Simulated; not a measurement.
# LuBr3: from a guess to a relaxed structure

The task: take a trial cell of LuBr3 to zero force and stress.

Computed with an electronic-structure code (DFT PBE, scalar-relativistic, plane waves, PAW, unless a step's input says otherwise).

1 further run of the same task is left out (it didn't finish).

### 1 The starting structure

The structure is tetragonal, space group P4/mmm (No. 123). The conventional cell has a = 5.006 Å, b = 5.006 Å, c = 5.066 Å, α = 90.00°, β = 90.00°, γ = 90.00°. Lu (site symmetry 4/mmm) has 12 Br at 3.54 to 3.56 Å as nearest neighbours. Br (site symmetry 4/mmm) is surrounded by 4 Lu at 3.54 Å and 8 Br at 3.56 Å. Br (site symmetry mmm) has 8 Br at 3.54 to 3.56 Å and 4 Lu at 3.56 Å as nearest neighbours.

Coordinates:

```
CELL_PARAMETERS angstrom
5.00639 0.00000 0.00000
0.00000 5.00639 0.00000
0.00000 0.00000 5.06589
ATOMIC_POSITIONS crystal
Lu 0.00000 0.00000 0.00000
Br 0.50000 0.50000 0.00000
Br 0.00000 0.50000 0.50000
Br 0.50000 0.00000 0.50000
```

A structure generator made this guess: species swapped into a database cell of SrPb3 (P4/mmm, No. 123), with Lu on the Sr sites and Br on the Pb sites. The dimensions are guesses.

### 2 A first look at the guess

input.yaml reads:

```yaml
crystal:
  lattice:
    - [5.00639498, 0.0, 0.0]
    - [0.0, 5.00639498, 0.0]
    - [0.0, 0.0, 5.06588689]
  atoms:
    - { symbol: Lu, position: [0.0, 0.0, 0.0] }
    - { symbol: Br, position: [0.5, 0.5, 0.0] }
    - { symbol: Br, position: [0.0, 0.5, 0.5] }
    - { symbol: Br, position: [0.5, 0.0, 0.5] }
basis:
  ecutwfc: 420
kpoints:
  mp_grid: { grid: [4, 4, 4] }
hamiltonian:
  xc: pbe
scf:
  occupations: { method: gaussian, width: 0.1 }
  lower_state_search: "off"
output:
  forces: true
  stress: true
  eigenvalues: true
```

Started as:

```console
dft run input.yaml --threads 1 --pin off --max-ram 2560MiB --backend cpu --events-out ev --progress --plain --runs-dir out
```

Standard output (excerpt; [...] marks lines left out):

```text
Warning: RAYON_NUM_THREADS=1 ignored (pool sized by the plan → 1); use --threads N
[...]
Pseudopotentials: kind: paw
Pseudopotential: Lu, paw, valence charge 25, recommended cutoff 420 eV (normal), Lu.paw
Pseudopotential: Br, paw, valence charge 7, recommended cutoff 420 eV (normal), Br.paw
Functional definition: PBE
[...]
Crystal: 4 atoms, lattice volume = 126.971 Å³
Basis set: ecut = 420 eV, 2517 PW (Γ), exchange–correlation on 72×72×72 points (8 copies of the dense FFT grid, shifted against one another)
Bands: 28, of which v1, the nominal top of the filled ones, is band 23 counted from 1 (22 counted from 0)
Symmetry: 16 space group operations
Space group: P4/mmm (ITA 123), of the structure as read, at distance tolerance 5.0e-5 Å
k-points: 18 of 64
[...]
SCF iter   1: F=—  HF=-23084.685995 eV  |F-HF|=—  |Δ(HF+E_count)|=         —  Δρ=1.57e-3  dr2=3.62e-3  ethr=1.77e-3  ⟨swp⟩=6.9  Hψ=2225  notcnv=0
[...]
SCF iter   7: F=-23084.685217 eV  HF=-23084.685217 eV  |F-HF|=3.47e-9  |Δ(HF+E_count)|=   7.06e-8  Δρ=3.66e-6  dr2=4.99e-8  ethr=2.17e-10  ⟨swp⟩=10.8  Hψ=3290  notcnv=0
[...]
SCF converged after 7 iterations
Free energy (F): -23084.685217 eV
[...]
E sigma→0 (E₀):  -23084.682424 eV
Entropy (-TS):   -0.005588 eV (-1.397 meV/atom)
Fermi energy:    5.616486 eV
[...]
--- Forces (eV/Å), atoms counted from 1 ---
  atom   1  Lu    -0.00000000     0.00000000     0.00000000
  atom   2  Br    -0.00000000    -0.00000000    -0.00000000
  atom   3  Br     0.00000000     0.00000000     0.00000000
  atom   4  Br     0.00000000    -0.00000000    -0.00000000
[...]
--- Stress (GPa, compression-positive) ---
       -6.328634       0.000000       0.000000
        0.000000      -6.328634       0.000000
        0.000000       0.000000      -6.496280
  P = ⅓ Tr σ = -6.3845 GPa (-63.845 kbar)
--- Band table (eV; the first three rows and the last of 18) ---
  k-point 0: bands = ["-53.5318", "-24.0236", "-24.0236", "-24.0205", "-8.9471", "-7.9673", "-7.9107", "-2.1840", "-2.1840", "-2.1837", "-2.1826", "-2.1826", "-2.1821", "-2.1771", "2.1357", "2.1731", "2.1731", "3.8697", "3.8697", "3.8943", "5.0970", "5.2515", "5.2762", "5.2762", "6.3907", [...]
[...]
```

Wall time 3.5 s (1 thread of Arm Neoverse V2, shared host); peak memory 0.37 GiB.

From the probe: pressure -6.4 GPa, largest force 0.00 eV/Å, gap on this mesh none (metal). A guess like this is first relaxed loosely on the coarse mesh.

### 3 A loose first relaxation

input.yaml: that of step 2 with these lines changed.

```diff
@@ -23 +23,6 @@
   eigenvalues: true
+relax:
+  adjacent_minimum: "off"
+  f_tol: 0.04
+  max_steps: 70
+  cell: { stress_tol: 0.4 }
```

Started as:

```console
dft run input.yaml --threads 1 --pin off --max-ram 2560MiB --backend cpu --events-out ev --progress --plain --runs-dir out
```

Standard output:

```text
Warning: RAYON_NUM_THREADS=1 ignored (pool sized by the plan → 1); use --threads N
Engine: dft, aarch64-unknown-linux-gnu
[... 4 set-up lines as earlier in the session ...]
  parameter kappa = 0.804
  parameter beta = 0.06672455060314922
  exchange = pbe_x(kappa = kappa, mu = beta*pi^2/3)
  correlation = pbe_c(beta = beta)
Crystal: 4 atoms, lattice volume = 126.971 Å³
Basis set: ecut = 420 eV, 2517 PW (Γ), exchange–correlation on 72×72×72 points (8 copies of the dense FFT grid, shifted against one another)
Bands: 28, of which v1, the nominal top of the filled ones, is band 23 counted from 1 (22 counted from 0)
[... 2 set-up lines as earlier in the session ...]
k-points: 18 of 64
Non-local potential: Lu, projectors of the file, l = 0: 3, l = 1: 2, l = 2: 2, l = 3: 3
Non-local potential: Br, projectors of the file, l = 0: 2, l = 1: 2, l = 2: 2
PAW form: soft (Blöchl's): semilocal exchange-correlation on the pseudo side does not see the compensation charge
PAW one-centre angular grid: Lu, 590 points (default); XC on 64 Gauss nodes
PAW one-centre angular grid: Br, 110 points (default); XC on 64 Gauss nodes
Initial density: superposition of atomic densities (neutral atoms: chi_scale 0, normalization atom), corrected by the library's trained network
Initial wavefunctions: pseudopotential atomic-orbital guess
Functional: x = pbe(κ = 0.804, μ = 0.2195149727645171), c = pbe(β = 0.06672455060314922)
SCF iter   1: F=—  HF=-23084.685995 eV  |F-HF|=—  |Δ(HF+E_count)|=         —  Δρ=1.57e-3  dr2=3.62e-3  ethr=1.77e-3  ⟨swp⟩=6.9  Hψ=2225  notcnv=0
preconditioner: auto → Resta (q_TF=auto, 2.304 Å⁻¹)  ε∞=7.7  [insulator: Δε(μ)=0.667 eV  Ē_g=7.848 eV  σ=0.100 eV  W_gap=0.53  n_scr=26 (ndim 8)  ℏωp=20.3 eV  f_vac=0.004  D(μ)=1.08/eV (n_scr^D=0)  ε∞_Penn≈7.7]
SCF iter   2: F=—  HF=-23084.685165 eV  |F-HF|=—  |Δ(HF+E_count)|=   8.31e-4  Δρ=8.03e-4  dr2=8.03e-4  ethr=7.87e-6  ⟨swp⟩=3.0  Hψ=1181  notcnv=0  defer=2
SCF iter   3: F=—  HF=-23084.685181 eV  |F-HF|=—  |Δ(HF+E_count)|=   1.62e-5  Δρ=5.20e-4  dr2=2.28e-4  ethr=1.75e-6  ⟨swp⟩=3.0  Hψ=999  notcnv=0  defer=5
SCF iter   4: F=—  HF=-23084.685228 eV  |F-HF|=—  |Δ(HF+E_count)|=   4.65e-5  Δρ=2.41e-4  dr2=5.84e-5  ethr=4.96e-7  ⟨swp⟩=2.5  Hψ=937  notcnv=0  defer=4
SCF iter   5: F=—  HF=-23084.685217 eV  |F-HF|=—  |Δ(HF+E_count)|=   1.02e-5  Δρ=4.41e-5  dr2=2.76e-6  ethr=1.27e-7  ⟨swp⟩=2.0  Hψ=841  notcnv=0  defer=4
SCF iter   6: F=—  HF=-23084.685217 eV  |F-HF|=—  |Δ(HF+E_count)|=   5.16e-9  Δρ=1.49e-5  dr2=4.56e-7  ethr=6.00e-9  ⟨swp⟩=2.3  Hψ=976  notcnv=0  defer=4
SCF iter   7: F=-23084.685217 eV  HF=-23084.685217 eV  |F-HF|=3.43e-9  |Δ(HF+E_count)|=   7.09e-8  Δρ=3.66e-6  dr2=4.99e-8  ethr=2.17e-10  ⟨swp⟩=10.8  Hψ=3290  notcnv=0
SCF 1 converged in 7 iterations: F = -23084.685217 eV  dr2 = 4.99e-8
relax step   1: F+E_penalty+E_count = -23084.68521746 eV  Δ(F+E_penalty+E_count) = +0.000e0 eV  max|allowed force component| = 3.451e-29 eV/Å  Δτ_max = 0.0000 Å  P = -6.385 GPa  Ω = 126.971 Å³  (7 SCF iters, dr2 threshold 1.00e-7 eV, accepted)
Crystal: 4 atoms, lattice volume = 109.777 Å³
Basis set: ecut = 420 eV, 2105 PW (Γ), exchange–correlation on 72×72×72 points (8 copies of the dense FFT grid, shifted against one another)
Initial density: handed on by an earlier stage of this run
Initial wavefunctions: those handed on with the density
iter 1 solved again at ethr=6.29e-4 eV; its pass at ethr=3.10e-3 eV (dr2=2.89e-1 eV) is discarded
SCF iter   1: F=—  HF=-23085.293884 eV  |F-HF|=—  |Δ(HF+E_count)|=         —  Δρ=9.06e-3  dr2=2.85e-1  ethr=6.29e-4  ⟨swp⟩=1.2  Hψ=2984  notcnv=0
preconditioner: auto → Kerker (q_TF=auto, 2.360 Å⁻¹)  [metal: Δε(μ)=0.026 eV  Ē_g=8.180 eV  σ=0.100 eV  W_gap=0.15  n_scr=26 (ndim 8)  ℏωp=21.8 eV  f_vac=0.000  D(μ)=1.08/eV (n_scr^D=6)]
SCF iter   2: F=—  HF=-23085.237171 eV  |F-HF|=—  |Δ(HF+E_count)|=   5.67e-2  Δρ=4.66e-3  dr2=7.96e-2  ethr=6.19e-4  ⟨swp⟩=2.6  Hψ=811  notcnv=0
SCF iter   3: F=—  HF=-23085.225585 eV  |F-HF|=—  |Δ(HF+E_count)|=   1.16e-2  Δρ=3.00e-3  dr2=2.00e-2  ethr=1.73e-4  ⟨swp⟩=2.0  Hψ=748  notcnv=0
SCF iter   4: F=—  HF=-23085.207200 eV  |F-HF|=—  |Δ(HF+E_count)|=   1.84e-2  Δρ=1.47e-3  dr2=4.33e-3  ethr=4.36e-5  ⟨swp⟩=2.0  Hψ=993  notcnv=0
SCF iter   5: F=—  HF=-23085.206858 eV  |F-HF|=—  |Δ(HF+E_count)|=   3.41e-4  Δρ=4.45e-4  dr2=2.95e-4  ethr=9.42e-6  ⟨swp⟩=2.0  Hψ=1048  notcnv=0  defer=9
SCF iter   6: F=—  HF=-23085.206864 eV  |F-HF|=—  |Δ(HF+E_count)|=   5.94e-6  Δρ=1.71e-4  dr2=9.08e-5  ethr=6.41e-7  ⟨swp⟩=2.0  Hψ=880  notcnv=0  defer=10
SCF iter   7: F=—  HF=-23085.206888 eV  |F-HF|=—  |Δ(HF+E_count)|=   2.32e-5  Δρ=8.50e-5  dr2=1.34e-5  ethr=1.97e-7  ⟨swp⟩=2.1  Hψ=904  notcnv=0  defer=11
SCF iter   8: F=—  HF=-23085.206892 eV  |F-HF|=—  |Δ(HF+E_count)|=   4.43e-6  Δρ=2.49e-5  dr2=9.68e-7  ethr=2.92e-8  ⟨swp⟩=2.0  Hψ=856  notcnv=0  defer=11
SCF iter   9: F=-23085.206892 eV  HF=-23085.206892 eV  |F-HF|=2.20e-9  |Δ(HF+E_count)|=   4.42e-7  Δρ=6.00e-6  dr2=4.66e-8  ethr=8.70e-10  ⟨swp⟩=9.9  Hψ=2597  notcnv=0
SCF 2 converged in 9 iterations: F = -23085.206892 eV  dr2 = 4.66e-8
relax step   2: F+E_penalty+E_count = -23085.20689243 eV  Δ(F+E_penalty+E_count) = -5.217e-1 eV  max|allowed force component| = 7.396e-31 eV/Å  Δτ_max = 0.0000 Å  P = -2.707 GPa  Ω = 109.777 Å³  energy of the carried Pulay correction = +2.349e-3 eV  (9 SCF iters, dr2 threshold 4.00e-7 eV, accepted)
Crystal: 4 atoms, lattice volume = 99.854 Å³
Basis set: ecut = 420 eV, 1935 PW (Γ), exchange–correlation on 72×72×72 points (8 copies of the dense FFT grid, shifted against one another)
iter 1 solved again at ethr=2.61e-4 eV; its pass at ethr=3.10e-3 eV (dr2=1.20e-1 eV) is discarded
SCF iter   1: F=—  HF=-23085.294272 eV  |F-HF|=—  |Δ(HF+E_count)|=         —  Δρ=6.17e-3  dr2=1.21e-1  ethr=2.61e-4  ⟨swp⟩=1.8  Hψ=2552  notcnv=0
preconditioner: auto → Kerker (q_TF=auto, 2.398 Å⁻¹)  [metal: Δε(μ)=0.035 eV  Ē_g=8.495 eV  σ=0.100 eV  W_gap=0.19  n_scr=26 (ndim 8)  ℏωp=22.9 eV  f_vac=0.000  D(μ)=1.10/eV (n_scr^D=6)]
SCF iter   2: F=—  HF=-23085.269351 eV  |F-HF|=—  |Δ(HF+E_count)|=   2.49e-2  Δρ=3.47e-3  dr2=4.02e-2  ethr=2.61e-4  ⟨swp⟩=2.2  Hψ=717  notcnv=0
SCF iter   3: F=—  HF=-23085.264834 eV  |F-HF|=—  |Δ(HF+E_count)|=   4.52e-3  Δρ=2.41e-3  dr2=1.01e-2  ethr=8.74e-5  ⟨swp⟩=2.0  Hψ=796  notcnv=0  defer=2
SCF iter   4: F=—  HF=-23085.253890 eV  |F-HF|=—  |Δ(HF+E_count)|=   1.09e-2  Δρ=1.06e-3  dr2=1.87e-3  ethr=2.19e-5  ⟨swp⟩=2.1  Hψ=862  notcnv=0  defer=2
SCF iter   5: F=—  HF=-23085.253816 eV  |F-HF|=—  |Δ(HF+E_count)|=   7.30e-5  Δρ=3.15e-4  dr2=1.33e-4  ethr=4.07e-6  ⟨swp⟩=2.0  Hψ=1064  notcnv=0  defer=16
SCF iter   6: F=—  HF=-23085.253825 eV  |F-HF|=—  |Δ(HF+E_count)|=   8.83e-6  Δρ=1.13e-4  dr2=3.28e-5  ethr=2.89e-7  ⟨swp⟩=2.2  Hψ=897  notcnv=0  defer=16
SCF iter   7: F=—  HF=-23085.253831 eV  |F-HF|=—  |Δ(HF+E_count)|=   5.73e-6  Δρ=7.71e-5  dr2=8.57e-6  ethr=7.14e-8  ⟨swp⟩=2.0  Hψ=865  notcnv=0  defer=16
SCF iter   8: F=—  HF=-23085.253832 eV  |F-HF|=—  |Δ(HF+E_count)|=   1.09e-6  Δρ=2.40e-5  dr2=5.88e-7  ethr=1.86e-8  ⟨swp⟩=2.0  Hψ=904  notcnv=0  defer=16
SCF iter   9: F=-23085.253832 eV  HF=-23085.253832 eV  |F-HF|=1.99e-9  |Δ(HF+E_count)|=   1.30e-7  Δρ=3.89e-6  dr2=2.41e-8  ethr=8.70e-10  ⟨swp⟩=10.0  Hψ=2428  notcnv=0
SCF 3 converged in 9 iterations: F = -23085.253832 eV  dr2 = 2.41e-8
relax step   3: F+E_penalty+E_count = -23085.25383227 eV  Δ(F+E_penalty+E_count) = -4.694e-2 eV  max|allowed force component| = 2.662e-30 eV/Å  Δτ_max = 0.0000 Å  P = +1.618 GPa  Ω = 99.854 Å³  energy of the carried Pulay correction = +3.868e-3 eV  (9 SCF iters, dr2 threshold 4.00e-7 eV, accepted)
Crystal: 4 atoms, lattice volume = 103.348 Å³
Basis set: ecut = 420 eV, 2007 PW (Γ), exchange–correlation on 72×72×72 points (8 copies of the dense FFT grid, shifted against one another)
iter 1 solved again at ethr=3.81e-5 eV; its pass at ethr=3.10e-3 eV (dr2=1.75e-2 eV) is discarded
SCF iter   1: F=—  HF=-23085.274370 eV  |F-HF|=—  |Δ(HF+E_count)|=         —  Δρ=2.23e-3  dr2=1.72e-2  ethr=3.81e-5  ⟨swp⟩=2.0  Hψ=2635  notcnv=0
preconditioner: auto → Resta (q_TF=auto, 2.384 Å⁻¹)  ε∞=8.1  [insulator: Δε(μ)=0.728 eV  Ē_g=8.476 eV  σ=0.100 eV  W_gap=0.53  n_scr=26 (ndim 8)  ℏωp=22.5 eV  f_vac=0.001  D(μ)=1.18/eV (n_scr^D=6)  ε∞_Penn≈8.1]
SCF iter   2: F=—  HF=-23085.270176 eV  |F-HF|=—  |Δ(HF+E_count)|=   4.19e-3  Δρ=1.12e-3  dr2=4.02e-3  ethr=3.75e-5  ⟨swp⟩=3.0  Hψ=859  notcnv=0
SCF iter   3: F=—  HF=-23085.269364 eV  |F-HF|=—  |Δ(HF+E_count)|=   8.13e-4  Δρ=6.79e-4  dr2=8.23e-4  ethr=8.75e-6  ⟨swp⟩=2.1  Hψ=749  notcnv=0
SCF iter   4: F=—  HF=-23085.268497 eV  |F-HF|=—  |Δ(HF+E_count)|=   8.67e-4  Δρ=3.46e-4  dr2=1.73e-4  ethr=1.79e-6  ⟨swp⟩=2.0  Hψ=845  notcnv=0
SCF iter   5: F=—  HF=-23085.268503 eV  |F-HF|=—  |Δ(HF+E_count)|=   5.97e-6  Δρ=7.99e-5  dr2=6.24e-6  ethr=3.76e-7  ⟨swp⟩=2.0  Hψ=1063  notcnv=0
SCF iter   6: F=—  HF=-23085.268504 eV  |F-HF|=—  |Δ(HF+E_count)|=   1.48e-6  Δρ=2.36e-5  dr2=7.30e-7  ethr=1.36e-8  ⟨swp⟩=2.0  Hψ=902  notcnv=0
SCF iter   7: F=-23085.268505 eV  HF=-23085.268505 eV  |F-HF|=1.07e-7  |Δ(HF+E_count)|=   4.62e-7  Δρ=9.19e-6  dr2=1.85e-7  ethr=8.70e-10  ⟨swp⟩=7.9  Hψ=2339  notcnv=0
SCF 4 converged in 7 iterations: F = -23085.268505 eV  dr2 = 1.85e-7
relax step   4: F+E_penalty+E_count = -23085.26850475 eV  Δ(F+E_penalty+E_count) = -1.467e-2 eV  max|allowed force component| = 8.628e-31 eV/Å  Δτ_max = 0.0000 Å  P = -0.168 GPa  Ω = 103.348 Å³  energy of the carried Pulay correction = +3.318e-3 eV  (7 SCF iters, dr2 threshold 4.00e-7 eV, accepted)
Basis set: ecut = 420 eV, 2007 PW (Γ), exchange–correlation on 64×64×64 points (8 copies of the dense FFT grid, shifted against one another)
Initial wavefunctions: pseudopotential atomic-orbital guess (no wavefunctions were taken with the density)
iter 1 solved again at ethr=1.23e-7 eV; its pass at ethr=3.10e-3 eV (dr2=5.67e-5 eV) is discarded
SCF iter   1: F=—  HF=-23085.265896 eV  |F-HF|=—  |Δ(HF+E_count)|=         —  Δρ=1.34e-4  dr2=2.76e-6  ethr=1.23e-7  ⟨swp⟩=4.4  Hψ=4210  notcnv=0
preconditioner: auto → Resta (q_TF=auto, 2.384 Å⁻¹)  ε∞=8.1  [insulator: Δε(μ)=0.605 eV  Ē_g=8.451 eV  σ=0.100 eV  W_gap=0.51  n_scr=26 (ndim 8)  ℏωp=22.5 eV  f_vac=0.001  D(μ)=1.13/eV (n_scr^D=6)  ε∞_Penn≈8.1]
SCF iter   2: F=—  HF=-23085.265888 eV  |F-HF|=—  |Δ(HF+E_count)|=   8.06e-6  Δρ=8.59e-5  dr2=2.62e-6  ethr=6.00e-9  ⟨swp⟩=2.7  Hψ=1019  notcnv=0
SCF iter   3: F=—  HF=-23085.265888 eV  |F-HF|=—  |Δ(HF+E_count)|=   1.94e-7  Δρ=5.35e-5  dr2=5.86e-7  ethr=5.70e-9  ⟨swp⟩=2.0  Hψ=761  notcnv=0
SCF iter   4: F=—  HF=-23085.265889 eV  |F-HF|=—  |Δ(HF+E_count)|=   1.18e-6  Δρ=9.68e-6  dr2=3.17e-8  ethr=1.27e-9  ⟨swp⟩=2.0  Hψ=920  notcnv=0
SCF iter   5: F=—  HF=-23085.265889 eV  |F-HF|=—  |Δ(HF+E_count)|=   5.84e-8  Δρ=2.51e-6  dr2=5.89e-9  ethr=6.88e-11  ⟨swp⟩=2.3  Hψ=926  notcnv=0
SCF iter   6: F=-23085.265889 eV  HF=-23085.265889 eV  |F-HF|=3.64e-10  |Δ(HF+E_count)|=   1.59e-9  Δρ=5.56e-7  dr2=7.47e-10  ethr=5.57e-12  ⟨swp⟩=6.3  Hψ=2490  notcnv=0
SCF 5 converged in 6 iterations: F = -23085.265889 eV  dr2 = 7.47e-10
relax step   5: F+E_penalty+E_count = -23085.26588895 eV  Δ(F+E_penalty+E_count) = +2.616e-3 eV  max|allowed force component| = 8.875e-31 eV/Å  Δτ_max = 0.0000 Å  P = -0.180 GPa  Ω = 103.348 Å³  stress off target by 2.13e-1 GPa  SCF on the basis re-selected at this cell (its energy is not comparable with the rows above)  (6 SCF iters)
basis re-selected at this cell: Δ(F+E_penalty+E_count) = +2.616e-3 eV, ΔP = -0.013 GPa vs the last step (what re-selecting the basis moved, of the pressure what is left beyond the Pulay correction that the steps carried, after the strain that the cell walked since its last selection, with what the two solves' SCF thresholds leave and, on support functions, any second-order correction that the steps lacked; it is no measure of the basis error at this ecutwfc). The dense FFT grid was sized anew with the basis: this SCF ran on 32×32×32 points, the steps before it on 36×36×36, so part of this shift can come from that change (see relax.cell in the input reference). This SCF's stress stands 2.13e-1 GPa from its target on what of the cell is left free (relax.cell.stress_tol is 4.00e-1 GPa) and its largest allowed force component is 8.87e-31 eV/Å (relax.f_tol is 4.00e-2 eV/Å): within both
SCF converged after 6 iterations
Free energy (F): -23085.265889 eV
Harris-Foulkes:  -23085.265889 eV  (|F-HF|=3.64e-10)
Internal energy: -23085.260237 eV  (E = F + TS)
E sigma→0 (E₀):  -23085.263063 eV
Entropy (-TS):   -0.005652 eV (-1.413 meV/atom)
Fermi energy:    8.336316 eV
--- Per-component energies (eV) ---
  E_band       = -149.147541
  E_kinetic    = 811.101726
  E_local      = -8496.650561  (includes V_loc(G=0)·N_el)
  E_nonlocal   = 787.644077
  E_hartree    = 3495.579373
  E_xc         = -1009.328385
  E_vxc        = -566.021355  (∫ρ·V_xc dr)
  E_paw        = -14111.944849  (= ΣΔE_a)
  E_vpaw       = 323.618960  (= ΣTr[D̂ρ^β])
  E_aug_tail   = 0.000025  (compensation charges beyond the density's cutoff)
  E_ewald      = -4561.661643
  E_smearing   = -0.005652  (= −TS)
  E_closure    = 0.000000  (closes the sum)
  Σ components = -23085.265889   (vs F -23085.265889, Δ=0.00e0)
--- Forces (eV/Å), atoms counted from 1 ---
  atom   1  Lu     0.00000000     0.00000000     0.00000000
  atom   2  Br     0.00000000     0.00000000     0.00000000
  atom   3  Br     0.00000000     0.00000000     0.00000000
  atom   4  Br     0.00000000    -0.00000000     0.00000000
  max |Σ_I F_I| component: 2.76e-30 eV/Å
--- Stress (GPa, compression-positive) ---
       -0.163355      -0.000000       0.000000
       -0.000000      -0.163355      -0.000000
        0.000000      -0.000000      -0.213433
  P = ⅓ Tr σ = -0.1800 GPa (-1.800 kbar)
--- Band table (eV; the first three rows and the last of 18) ---
  k-point 0: bands = ["-50.2925", "-20.8199", "-20.8199", "-20.8178", "-7.3420", "-5.6697", "-5.6259", "1.0362", "1.0362", "1.0363", "1.0407", "1.0407", "1.0412", "1.0507", "3.7625", "3.7974", "3.7974", "6.1258", "6.1258", "6.1394", "7.9268", "7.9389", "7.9389", "8.1099", "8.9389", "8.9975", "9.6821", "9.6821"]
  k-point 1: bands = ["-50.2924", "-20.8217", "-20.8196", "-20.8196", "-7.1388", "-5.9185", "-5.6048", "1.0374", "1.0374", "1.0418", "1.0431", "1.0438", "1.0438", "1.0503", "3.7917", "3.9612", "3.9612", "5.4181", "5.6939", "5.6939", "6.8034", "7.6633", "7.6633", "9.4837", "9.6072", "9.7542", "10.0993", "10.5733"]
  k-point 2: bands = ["-50.2924", "-20.8255", "-20.8192", "-20.8192", "-6.7709", "-6.3324", "-5.5834", "1.0383", "1.0383", "1.0426", "1.0474", "1.0474", "1.0500", "1.0507", "3.8945", "4.1953", "4.1953", "4.9301", "5.2664", "5.2664", "6.1479", "7.4164", "7.4164", "9.8286", "10.0737", "11.0930", "11.6439", "11.6439"]
  k-point 17: bands = ["-50.2923", "-20.8259", "-20.8259", "-20.8230", "-6.2059", "-6.1752", "-6.1752", "1.0415", "1.0427", "1.0427", "1.0431", "1.0439", "1.0439", "1.0446", "3.2162", "3.2479", "3.2479", "3.2519", "7.5974", "7.5974", "7.6719", "8.1388", "8.2635", "8.3349", "10.0967", "10.0967", "10.1091", "10.5233"]
--- Relaxed structure (4 steps of the walk, 4 accepted, 1 SCFs on fresh bases) ---
  F+E_penalty+E_count = -23085.26588895 eV   max|allowed force component| = 8.875e-31 eV/Å   (the final SCF, on the basis selected at the relaxed cell)
  cell:  # Å, volume = 103.3485 Å³
    - [4.680505451541115, 1.3428527704936687e-33, -7.433649265232809e-33]
    - [1.3428527704936687e-33, 4.680505451541115, -1.3068834998554456e-33]
    - [-6.357290280638591e-33, -1.322413436239707e-33, 4.71757304150998]
  atoms:
    - { symbol: Lu, position: [2.0906464115465475e-35, 2.8800391828425376e-34, 1.0878554407528527e-34] }
    - { symbol: Br, position: [0.5, 0.5, -1.2895456308263089e-34] }
    - { symbol: Br, position: [-2.1620251749236953e-35, 0.5, 0.5] }
    - { symbol: Br, position: [0.5, -3.2683020878440397e-34, 0.5] }
```

It took 20 s on 1 thread of Arm Neoverse V2, shared host; peak memory 0.39 GiB.

Step by step:

```csv
step,energy from step 1 (eV/cell),largest force component (eV/Å),pressure (GPa),volume (Å³)
1,0.0000,0.0000,-6.38,126.97
2,-0.5217,0.0000,-2.71,109.78
3,-0.5686,0.0000,1.62,99.85
4,-0.5833,0.0000,-0.17,103.35
5,-0.5807,0.0000,-0.18,103.35
```

Step 1 is the start. Step 5 repeats the geometry before it on a plane-wave basis chosen anew for that cell, so its energy need not be comparable with the rows above.

|  | before | after | change |
| --- | --- | --- | --- |
| a (Å) | 5.006 | 4.681 | -6.5 % |
| b (Å) | 5.006 | 4.681 | -6.5 % |
| c (Å) | 5.066 | 4.718 | -6.9 % |
| volume (Å³/atom) | 31.74 | 25.84 | -18.6 % |
| shortest distance (Å) | 3.540 | 3.310 | -6.5 % |
| space group (0.01 Å) | P4/mmm | P4/mmm | same |

Forces and stress were held to the start's 16 operations: a distortion of lower symmetry was not tested.

(Continued in part 2 of 2.)
